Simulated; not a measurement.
# CmF2 (CdI2 type): how the settings move a single-point run

Question: which choices in the input matter for CmF2 (CdI2 type)?

Method: reference: DFT PBE+U, scalar-relativistic, plane waves, PAW.

2 further runs of the same task are left out: 2 that didn't finish.

## 1. The structure to begin with

The structure is trigonal, space group P-3m1 (No. 164). Conventional cell: a = 3.546 Å, b = 3.546 Å, c = 5.698 Å, α = 90.00°, β = 90.00°, γ = 120.00°. Cm (site symmetry -3m) is surrounded by 6 F at 2.48 Å. F (site symmetry 3m) is surrounded by 3 Cm at 2.48 Å.

Coordinates:

```
CELL_PARAMETERS angstrom
3.54585 0.00000 0.00000
-1.77293 3.07080 0.00000
0.00000 0.00000 5.69835
ATOMIC_POSITIONS crystal
Cm 0.00000 0.00000 0.00000
F 0.33333 0.66667 0.24606
F 0.66667 0.33333 0.75394
```

## 2. Reference

input.yaml

```yaml
crystal:
  lattice:
    - [3.5458539609, 0.0, 0.0]
    - [-1.7729269805, 3.0707996082, 0.0]
    - [0.0, 0.0, 5.6983538857]
  atoms:
    - { symbol: Cm, position: [0.0, 0.0, 0.0], spin: 7.42 }
    - { symbol: F, position: [0.3333333333, 0.6666666667, 0.2460573768] }
    - { symbol: F, position: [0.6666666667, 0.3333333333, 0.7539426232] }
basis:
  ecutwfc: 420
  ecutrho_ratio: 4
kpoints:
  mp_grid: { grid: [10, 10, 6] }
  band_path:
    path:
      - [[0.0, 0.0, 0.0], [0.5, 0.0, 0.0], [0.33333333, 0.33333333, 0.0], [0.0, 0.0, 0.0], [0.0, 0.0, 0.5], [0.5, 0.0, 0.5], [0.33333333, 0.33333333, 0.5], [0.0, 0.0, 0.5]]
      - [[0.5, 0.0, 0.5], [0.5, 0.0, 0.0]]
      - [[0.33333333, 0.33333333, 0.5], [0.33333333, 0.33333333, 0.0]]
    npoints: 14
hamiltonian:
  xc: pbe
  hubbard: { sites: [{ species: Cm, l: f, u_eff: 4.0 }] }
scf:
  occupations: { method: gaussian, width: 0.05 }
  lower_state_search: "off"
  n_extra_bands: 17
output:
  forces: true
  stress: true
  eigenvalues: true
  populations: true
  hubbard: { sites: [{ species: Cm, l: f }] }
  dos: { projected: true, de: 0.02, nscf_kmesh: { grid: [15, 15, 9] } }
  bader: true
  write_density: true
  write_potential: true
  elf: true
  volumetric_format: npy
magnetization:
  spin_polarized: true
checkpoint:
  read: start.run
  write: ck
  compress: false
  write_wavefunctions: false
  write_every: 100000
```

Command:

```
$ dft run input.yaml --threads 2 --pin off --max-ram 3072MiB --backend cpu --events-out ev --progress --plain --runs-dir out
```

From the output:

```text
[...]
Basis set: ecut = 420 eV, 1213 PW (Γ), exchange–correlation on 48×48×80 points (8 copies of the dense FFT grid, shifted against one another)
[...]
Magnetic group: BNS 164.85 (UNI 1315), of the structure as read, at distance tolerance 4.0e-5 Å
k-points: 72 of 600
[...]
SCF iter   1: F=—  HF=-17813.902308 eV  |F-HF|=—  |Δ(HF+E_count)|=         —  Δρ=1.92e-7 (↑1.28e-7 ↓1.92e-7)  dr2=3.99e-11  dr2_m=3.14e-12  M=7.910 μB ∫|m|=7.912 μB  β_m=0.30  ethr=1.31e-8  ⟨swp⟩=3.8  Hψ=36867  notcnv=0
[...]
preconditioner: auto → none  [metal: Δε(μ)=0.034 eV  Ē_g=19.457 eV  σ=0.050 eV  W_gap=0.37  n_scr=22 (ndim 8)  ℏωp=25.8 eV  f_vac=0.256  D(μ)=0.82/eV (n_scr^D=2)]
SCF iter   2: F=-17813.902308 eV  HF=-17813.902308 eV  |F-HF|=2.91e-11  |Δ(HF+E_count)|=   1.54e-7  Δρ=1.37e-7 (↑1.24e-7 ↓1.37e-7)  dr2=3.07e-11  dr2_m=1.97e-13  M=7.910 μB ∫|m|=7.912 μB  ethr=1.00e-12  ⟨swp⟩=10.2  Hψ=24616  notcnv=0
[...]
SCF converged after 2 iterations
Magnetization: 7.9101 μB (19.9551 up, 12.0449 down)
[...]
Free energy (F): -17813.902308 eV
[...]
E sigma→0 (E₀):  -17813.901794 eV
[...]
Fermi energy:    9.628783 eV
[...]
  P = ⅓ Tr σ = 0.0167 GPa (0.167 kbar)
[...]
```

It took 35 s on 2 threads of Arm Neoverse V1, shared host; peak memory 0.81 GiB.

## 3. Changed: ecutwfc 14.7 Ry, chi_scale 0.0, lower_state_search left out

input.yaml

```yaml
crystal:
  lattice:
    - [3.545853960872, 2.886753772434e-11, 0.0]
    - [-1.772926980461, 3.07079960821, 0.0]
    - [0.0, 0.0, 5.6983538857]
  atoms:
    - { symbol: Cm, position: [0.0, 0.0, 0.0], spin: 7.0 }
    - { symbol: F, position: [0.3333333333333, 0.6666666666667, 0.2460573768] }
    - { symbol: F, position: [0.6666666666667, 0.3333333333333, 0.7539426232] }
basis:
  ecutwfc: "14.7 Ry"
  ecutrho_ratio: 4
kpoints:
  mp_grid: { grid: [10, 10, 6] }
hamiltonian:
  xc: pbe
  hubbard: { sites: [{ species: Cm, l: f, u_eff: 4.0 }] }
scf:
  occupations: { method: gaussian, width: 0.05 }
  initial_density: { chi_scale: 0.0 }
output:
  forces: true
  stress: true
magnetization:
  spin_polarized: true
```

Command:

```
$ dft run input.yaml --threads 2 --pin off --max-ram 3072MiB --backend cpu --events-out ev --progress --plain --runs-dir out
```

The log of the run, cut to the lines that bear on the results:

```text
Warning: basis.ecutwfc = 200.00368890801178 eV is below the records' recommended 420 eV, and the density's cutoff is lower with it unless basis.ecutrho_ratio is high enough to keep the records' density cutoff: compare with a run at a higher cutoff
Warning: basis.ecutrho_ratio = 4 (ecutrho = 800.0147556320471 eV) is below the records' recommended 1680 eV
Warning: RAYON_NUM_THREADS=2 ignored (pool sized by the plan → 2); use --threads N
Cm: projections on atomic orbitals take those of the free atom [Xe 4f14 5d10] 5f7 6s2 6p6 6d1 7s2, of charge +0.00 (hamiltonian.pseudopotentials.projection_atoms); the dataset's partial waves leave at most 1.5e-4 of an orbital's norm unspanned inside its sphere
F: projections on atomic orbitals take those of the free atom [He] 2s2 2p5, of charge +0.00 (hamiltonian.pseudopotentials.projection_atoms); the dataset's partial waves leave at most 1.6e-8 of an orbital's norm unspanned inside its sphere
[...]
Pseudopotentials: kind: paw
Pseudopotential: Cm, paw, valence charge 18, recommended cutoff 420 eV (normal), Cm.paw
Pseudopotential: F, paw, valence charge 7, recommended cutoff 420 eV (normal), F.paw
Functional definition: PBE
[...]
Crystal: 3 atoms, lattice volume = 62.047 Å³
Basis set: ecut = 200.00368890801178 eV, 391 PW (Γ), exchange–correlation on 36×36×54 points (8 copies of the dense FFT grid, shifted against one another)
Bands: 24, of which v1, the nominal top of the filled ones, is band 16 counted from 1 (15 counted from 0)
Symmetry: 12 space group operations
Space group: P-3m1 (ITA 164), of the structure as read, at distance tolerance 4.0e-5 Å
Magnetic group: BNS 164.85 (UNI 1315), of the structure as read, at distance tolerance 4.0e-5 Å
k-points: 72 of 600
[...]
Starting moments: Σ|m| = 7 μB on 1 of 3 sites
[...]
SCF iter   1: F=—  HF=-17780.282054 eV  |F-HF|=—  |Δ(HF+E_count)|=         —  Δρ=8.78e-2 (↑8.78e-2 ↓6.96e-2)  dr2=5.20e0  dr2_m=3.59e-1  M=7.466 μB ∫|m|=7.467 μB  β_m=0.30  ethr=3.10e-3  ⟨swp⟩=4.7  Hψ=12893  notcnv=0
[...]
SCF iter  10: F=-17778.390842 eV  HF=-17778.390842 eV  |F-HF|=7.16e-9  |Δ(HF+E_count)|=   1.65e-7  Δρ=4.57e-6 (↑1.91e-6 ↓4.57e-6)  dr2=1.44e-8  dr2_m=5.10e-9  M=7.880 μB ∫|m|=7.882 μB  ethr=2.44e-10  ⟨swp⟩=1.8  Hψ=10591  notcnv=0
[...]
SCF converged after 10 iterations
Magnetization: 7.8800 μB (19.9400 up, 12.0600 down)
Absolute magnetization: 7.8821 μB (∫|ρ↑−ρ↓|, with the PAW one-centre terms)
Spin contamination: 0.0109 ħ² per cell (⟨S²⟩ above its minimum at these occupations)
Per-site moments (μB) at R_I (Å): [(6.734230200052983, 1.023546491319373), (0.05245238621625742, 1.0235464913193733), (0.05245238621625812, 1.023546491319373)]
Free energy (F): -17778.390842 eV
[...]
E sigma→0 (E₀):  -17778.390239 eV
Entropy (-TS):   -0.001204 eV (-0.401 meV/atom)
Fermi energy:    9.150858 eV
[...]
--- Forces (eV/Å), atoms counted from 1 ---
  atom   1  Cm     0.00000000     0.00000000     0.00000000
  atom   2  F      0.00000000    -0.00000000    -0.66272303
  atom   3  F     -0.00000000     0.00000000     0.66272303
[...]
--- Stress (GPa, compression-positive) ---
       -1.408237      -0.000000       0.000000
       -0.000000      -1.408237       0.000000
        0.000000       0.000000      -3.389340
  P = ⅓ Tr σ = -2.0686 GPa (-20.686 kbar)
Occupation matrices written to <dir>
```

Caution: an open 5f shell can settle in several states, and this one may not be the lowest; without spin-orbit coupling the 5f moments are spin alone, and levels and order of states can change in kind.

It took 4.8 s on 2 threads of Arm Neoverse V1, shared host; peak memory 0.4 GiB.

Changing the cutoff, start and search for lower states moves the energy by +11.84 eV/atom, and the pressure goes from 0.0 to -2.1 GPa and the largest force goes from 0.00 to 0.66 eV/Å. The log warns that the cutoff is under what these potentials recommend, so the shift holds truncation error.

## 4. Changed: scf.algorithm direct_min, lower_state_search left out

input.yaml

```yaml
crystal:
  lattice:
    - [3.545853960872, 2.886753772434e-11, 0.0]
    - [-1.772926980461, 3.07079960821, 0.0]
    - [0.0, 0.0, 5.6983538857]
  atoms:
    - { symbol: Cm, position: [0.0, 0.0, 0.0], spin: 7.0 }
    - { symbol: F, position: [0.3333333333333, 0.6666666666667, 0.2460573768] }
    - { symbol: F, position: [0.6666666666667, 0.3333333333333, 0.7539426232] }
basis:
  ecutwfc: 420
  ecutrho_ratio: 4
kpoints:
  mp_grid: { grid: [10, 10, 6] }
hamiltonian:
  xc: pbe
  hubbard: { sites: [{ species: Cm, l: f, u_eff: 4.0 }] }
scf:
  occupations: { method: gaussian, width: 0.05 }
  algorithm: direct_min
output:
  forces: true
  stress: true
magnetization:
  spin_polarized: true
```

Command:

```
$ dft run input.yaml --threads 2 --pin off --max-ram 3072MiB --backend cpu --events-out ev --progress --plain --runs-dir out
```

The log of the run, cut to the lines that bear on the results:

```text
Warning: RAYON_NUM_THREADS=2 ignored (pool sized by the plan → 2); use --threads N
Cm: projections on atomic orbitals take those of the free atom [Xe 4f14 5d10] 5f7 6s2 6p6 6d1 7s2, of charge +0.00 (hamiltonian.pseudopotentials.projection_atoms); the dataset's partial waves leave at most 1.5e-4 of an orbital's norm unspanned inside its sphere
F: projections on atomic orbitals take those of the free atom [He] 2s2 2p5, of charge +0.00 (hamiltonian.pseudopotentials.projection_atoms); the dataset's partial waves leave at most 1.6e-8 of an orbital's norm unspanned inside its sphere
[...]
[... 4 set-up lines as earlier in the session ...]
[...]
Magnetization: 7.9101 μB (19.9551 up, 12.0449 down)
Absolute magnetization: 7.9123 μB (∫|ρ↑−ρ↓|, with the PAW one-centre terms)
Spin contamination: 0.0100 ħ² per cell (⟨S²⟩ above its minimum at these occupations)
Per-site moments (μB) at R_I (Å): [(6.745810202306757, 1.023546491319373), (0.06362817056353233, 1.0235464913193733), (0.06362817056353325, 1.023546491319373)]
Free energy (F): -17813.902308 eV
[...]
E sigma→0 (E₀):  -17813.901794 eV
Entropy (-TS):   -0.001029 eV (-0.343 meV/atom)
Fermi energy:    9.628824 eV
[...]
--- Forces (eV/Å), atoms counted from 1 ---
  atom   1  Cm     0.00000000    -0.00000000     0.00000000
  atom   2  F     -0.00000000    -0.00000000    -0.00269079
  atom   3  F      0.00000000     0.00000000     0.00269079
[...]
--- Stress (GPa, compression-positive) ---
       -0.016097      -0.000000       0.000000
       -0.000000      -0.016097       0.000000
        0.000000       0.000000       0.081764
  P = ⅓ Tr σ = 0.0165 GPa (0.165 kbar)
--- Band table (eV; the first three rows and the last of 144) ---
[... band rows left out ...]
[...]
Occupation matrices written to <dir>
```

Caution: an open 5f shell can settle in several states, and this one may not be the lowest; without spin-orbit coupling the 5f moments are spin alone, and levels and order of states can change in kind.

Wall time 35 s (2 threads of Arm Neoverse V1, shared host); peak memory 0.76 GiB.

The changed input (solver and search for lower states) leaves the energy the same to the digits printed.

## 5. Changing settings: xc r2scan, pseudopotentials.kind nc, lower_state_search left out

input.yaml

```yaml
crystal:
  lattice:
    - [3.545853960872, 2.886753772434e-11, 0.0]
    - [-1.772926980461, 3.07079960821, 0.0]
    - [0.0, 0.0, 5.6983538857]
  atoms:
    - { symbol: Cm, position: [0.0, 0.0, 0.0], spin: 7.0 }
    - { symbol: F, position: [0.3333333333333, 0.6666666666667, 0.2460573768] }
    - { symbol: F, position: [0.6666666666667, 0.3333333333333, 0.7539426232] }
basis:
  ecutwfc: 420
  ecutrho_ratio: 4
kpoints:
  mp_grid: { grid: [10, 10, 6] }
hamiltonian:
  xc: r2scan
  hubbard: { sites: [{ species: Cm, l: f, u_eff: 4.0 }] }
  pseudopotentials: { kind: nc }
scf:
  occupations: { method: gaussian, width: 0.05 }
output:
  forces: true
  stress: true
  write_density: true
  write_potential: true
  elf: true
  volumetric_format: npy
magnetization:
  spin_polarized: true
```

Command:

```
$ dft run input.yaml --threads 2 --pin off --max-ram 3072MiB --backend cpu --events-out ev --progress --plain --runs-dir out
```

The log of the run, cut to the lines that bear on the results:

```text
Warning: basis.ecutwfc = 420 eV is below the records' recommended 2410 eV, and the density's cutoff is lower with it unless basis.ecutrho_ratio is high enough to keep the records' density cutoff: compare with a run at a higher cutoff
Warning: basis.ecutrho_ratio = 4 (ecutrho = 1680 eV) is below the records' recommended 9640 eV
Warning: RAYON_NUM_THREADS=2 ignored (pool sized by the plan → 2); use --threads N
[...]
Pseudopotentials: kind: nc
Pseudopotential: Cm, nc, valence charge 36, recommended cutoff 2410 eV (normal), Cm.nc.paw
Pseudopotential: F, nc, valence charge 7, recommended cutoff 1250 eV (normal), F.nc.paw
Functional definition: r2SCAN
[...]
Crystal: 3 atoms, lattice volume = 62.047 Å³
Basis set: ecut = 420 eV, 1213 PW (Γ), exchange–correlation on 96×96×160 points (64 copies of the dense FFT grid, shifted against one another)
Bands: 35, of which v1, the nominal top of the filled ones, is band 25 counted from 1 (24 counted from 0)
[... 2 set-up lines as earlier in the session ...]
[...]
this state was not tested for a lower state beside it, because the mixer in use, unlike msr1, does not test its closes by its own steps (another_mixer; see scf.mixing.algorithm and scf.lower_state_search)
SCF converged after 22 iterations
Magnetization: 7.5469 μB (28.7734 up, 21.2266 down)
Absolute magnetization: 7.5535 μB (∫|ρ↑−ρ↓|)
Spin contamination: 0.0186 ħ² per cell (⟨S²⟩ above its minimum at these occupations)
Per-site moments (μB) at R_I (Å): [(4.624743889945294, 1.023546491319373), (0.15304833729575407, 1.0235464913193733), (0.1530483372957542, 1.023546491319373)]
Free energy (F): -18718.070388 eV
[...]
E sigma→0 (E₀):  -18718.069203 eV
Entropy (-TS):   -0.002369 eV (-0.790 meV/atom)
Fermi energy:    12.385089 eV
[...]
--- Forces (eV/Å), atoms counted from 1 ---
  atom   1  Cm     0.00000000     0.00000000     0.00000000
  atom   2  F     -0.00000000     0.00000000    -1.42169694
  atom   3  F      0.00000000    -0.00000000     1.42169694
[...]
--- Stress (GPa, compression-positive) ---
      -33.545562      -0.000000       0.000000
       -0.000000     -33.545562       0.000000
        0.000000       0.000000     -15.931930
  P = ⅓ Tr σ = -27.6744 GPa (-276.744 kbar)
--- Band table (eV; the first three rows and the last of 144) ---
[...]
Occupation matrices written to <dir>
```

Caution: an open 5f shell can settle in several states, and this one may not be the lowest; without spin-orbit coupling the 5f moments are spin alone, and levels and order of states can change in kind.

Wall time 40 s (2 threads of Arm Neoverse V1, shared host); peak memory 0.61 GiB.

After a change of functional and potentials the difference of the totals has no physical meaning; the pressure goes from 0.0 to -27.7 GPa, the absolute moment goes from 7.91 to 7.55 μB and the largest force goes from 0.00 to 1.42 eV/Å. The search for lower states changed too. The cutoff is far under what these potentials recommend, so these values carry a basis error that can be large.

## 6. Side by side

| run | ending | energy change | pressure (GPa) | gap (eV) | abs. moment (μB) | force (eV/Å) | cycles | time |
| --- | --- | --- | --- | --- | --- | --- | --- | --- |
| reference | converged | 0 | 0.0 | 0.00 | 7.91 | 0.00 | - | 35 s |
| 1: ecutwfc 14.7 Ry, chi_scale 0.0, lower_state_search left out | converged | +11.84 eV/atom | -2.1 | 0.00 | 7.88 | 0.66 | 10 | 4.8 s |
| 2: scf.algorithm direct_min, lower_state_search left out | converged | 0.0 meV/atom | 0.0 | 0.00 | 7.91 | 0.00 | 12 | 35 s |
| 3: xc r2scan, pseudopotentials.kind nc, lower_state_search left out | converged | not comparable | -27.7 | 0.00 | 7.55 | 1.42 | 22 | 40 s |

Times don't compare one to one where runs were asked for different outputs or read a saved state (see the inputs); cycles may leave out searches for a lower state.

Residual by cycle in the longest SCF loop of each run; runs are numbered as in the table. The quantity is the density residual dr2, in eV.

| cycle | reference | run 1 | run 2 | run 3 |
| --- | --- | --- | --- | --- |
| 1 | 4.0e-11 | 5.2 | 80.3 | 507 |
| 3 | - | 0.154 | 0.916 | 72.1 |
| 5 | - | 0.00238 | 0.00831 | 12.1 |
| 7 | - | 4.0e-5 | 1.7e-5 | 1.82 |
| 9 | - | 7.8e-8 | 2.1e-7 | 8.07 |
| 11 | - | - | 6.5e-9 | 0.21 |
| 12 | - | - | 7.7e-9 | 0.0681 |
| 14 | - | - | - | 0.00286 |
| 16 | - | - | - | 7.8e-4 |
| 18 | - | - | - | 5.7e-5 |
| 20 | - | - | - | 9.3e-7 |
| 22 | - | - | - | 5.2e-8 |

Of the converged runs whose energies compare with the reference's, «ecutwfc 14.7 Ry, chi_scale 0.0, lower_state_search left out» moves the energy most (+11.84 eV/atom) and «scf.algorithm direct_min, lower_state_search left out» least (0.0 meV/atom). Runs 1 and 3 ran under the cutoff that the potentials recommend, as the log warns, so basis error is mixed into their values, and swamps them where the cutoff is far short.
